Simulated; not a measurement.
# LaFe2O: a trial structure relaxed, part 2 of 2

The task: take a trial cell of LaFe2O to zero force and stress.

DFT PBE, scalar-relativistic, plane waves, PAW. The steps go on from the part before.

### Step 4. Relaxation on the finer mesh

The end of the coarse run is made exact in the group found at a tolerance of 0.06 Å and reduced to its primitive cell.

The input, input.yaml:

```yaml
crystal:
  lattice:
    - [5.2002502902, 0.0, 0.0]
    - [-2.6001251451, 4.5035488573, 0.0]
    - [0.0, 0.0, 4.3881808209]
  atoms:
    - { symbol: La, position: [0.0, 0.0, 0.5] }
    - { symbol: Fe, position: [0.3333333333, 0.6666666667, 0.5], spin: 3.58 }
    - { symbol: Fe, position: [0.6666666667, 0.3333333333, 0.5], spin: 3.58 }
    - { symbol: O, position: [0.0, 0.0, 0.0] }
basis:
  ecutwfc: 420
kpoints:
  mp_grid: { grid: [12, 12, 10] }
hamiltonian:
  xc: pbe
scf:
  occupations: { method: gaussian, width: 0.1 }
output:
  forces: true
  stress: true
  eigenvalues: true
  populations: true
magnetization:
  spin_polarized: true
relax:
  adjacent_minimum: "off"
  f_tol: 0.01
  max_steps: 80
  cell: { stress_tol: 0.05 }
```

The run is started by

```console
$ dft run input.yaml --threads 1 --pin off --max-ram 2560MiB --backend cpu --events-out ev --progress --plain --runs-dir out
```

What it wrote, shortened:

```text
Warning: RAYON_NUM_THREADS=1 ignored (pool sized by the plan → 1); use --threads N
La: projections on atomic orbitals take those of the free atom [Kr 4d10] 4f0 5s2 5p6 5d1 6s2, of charge +0.00 (hamiltonian.pseudopotentials.projection_atoms); the dataset's partial waves leave at most 1.9e-5 of an orbital's norm unspanned inside its sphere
[...]
Pseudopotentials: kind: paw
Pseudopotential: La, paw, valence charge 11, recommended cutoff 420 eV (normal), La.paw
Pseudopotential: Fe, paw, valence charge 16, recommended cutoff 420 eV (normal), Fe.paw
Pseudopotential: O, paw, valence charge 6, recommended cutoff 420 eV (normal), O.paw
Functional definition: PBE
[...]
Crystal: 4 atoms, lattice volume = 102.769 Å³
Basis set: ecut = 420 eV, 2001 PW (Γ), exchange–correlation on 72×72×60 points (8 copies of the dense FFT grid, shifted against one another)
[...]
  P = ⅓ Tr σ = 0.0076 GPa (0.076 kbar)
--- Band table (eV; the first three rows and the last of 228) ---
[...]
--- Relaxed structure (2 steps of the walk, 2 accepted, 1 SCFs on fresh bases) ---
  F+E_penalty+E_count = -15774.42284249 eV   max|allowed force component| = 6.476e-17 eV/Å   (the final SCF, on the basis selected at the relaxed cell)
  cell:  # Å, volume = 103.0445 Å³
    - [5.204756702536152, 0.0, 0.0]
    - [-2.602378351268076, 4.507451524913635, 0.0]
    - [0.0, 0.0, 4.392311486588042]
  atoms:
    - { symbol: La, position: [1.0976730141403754e-36, -8.909316136940313e-37, 0.5] }
    - { symbol: Fe, position: [0.33333333333333326, 0.6666666666666666, 0.5] }
    - { symbol: Fe, position: [0.6666666666666666, 0.3333333333333333, 0.5] }
    - { symbol: O, position: [-1.6115578423121592e-35, -4.454658068470157e-36, 0.0] }
--- Löwdin populations: 4 sites ---
  site symbol       q [e]    m [muB]
     0     La     11.1233    -0.0874
     1     Fe     15.5733     3.4033
     2     Fe     15.5733     3.4033
     3      O      6.5077     0.1051
  spilling = 0.004541 (of n_electrons = 49.000000)
```

It took 3.5 min on 1 thread of Arm Neoverse V1, shared host; peak memory 0.81 GiB.

Relaxation path:

```csv
step,E - E(step 1) (eV/cell),largest force component (eV/Å),pressure (GPa),volume (Å³)
1,0.0000,0.0000,0.12,102.77
2,0.0001,0.0000,0.00,103.04
3,-0.0001,0.0000,0.01,103.04
```

Step 1 is the start. Step 3 repeats the geometry before it on a plane-wave basis chosen anew for that cell, so its energy need not be comparable with the rows above.

|  | before | after | change |
| --- | --- | --- | --- |
| a (Å) | 5.200 | 5.205 | +0.1 % |
| b (Å) | 5.200 | 5.205 | +0.1 % |
| c (Å) | 4.388 | 4.392 | +0.1 % |
| volume (Å³/atom) | 25.69 | 25.76 | +0.3 % |
| shortest distance (Å) | 2.194 | 2.196 | +0.1 % |
| space group (0.01 Å) | P6/mmm | P6/mmm | same |

Forces and stress were held to the start's 24 operations: a distortion of lower symmetry was not tested.

Site by site:

```csv
atom,moment in the atom's sphere (μB),Löwdin electrons
La1,0.02,11.12
Fe2,3.26,15.57
Fe3,3.26,15.57
O4,0.10,6.51
```

The Löwdin counts miss 0.22 of the 49 electrons, which the atomic orbitals do not span, so they are no charges.

### Step 5. Outcome

The summary covers parts 1 to 2. Changes of volume or cell count from the first structure of part 1.

| quantity | value |
| --- | --- |
| symmetry at the end (tolerance 0.05 Å) | space group P6/mmm (No. 191) |
| conventional cell | a = 5.205 Å, b = 5.205 Å, c = 4.392 Å, α = 90.00°, β = 90.00°, γ = 120.00° |
| volume | 25.76 Å³/atom |
| energy over the elements (uncorrected; H, N, O, F and Cl as molecules) | +0.41 eV/atom |
| gap on the mesh | none (metal) |
| total moment | 6.75 μB/cell |

What this shows: The space group P6/mmm (No. 191) is kept, and the volume per atom grows by 36.5 % from the first guess. The formation energy is positive, so the separate elements lie lower. No finished test with a distortion of lower symmetry is shown, so the end may be a saddle point. Spin-orbit coupling is left out for La. Other magnetic orders were not searched.
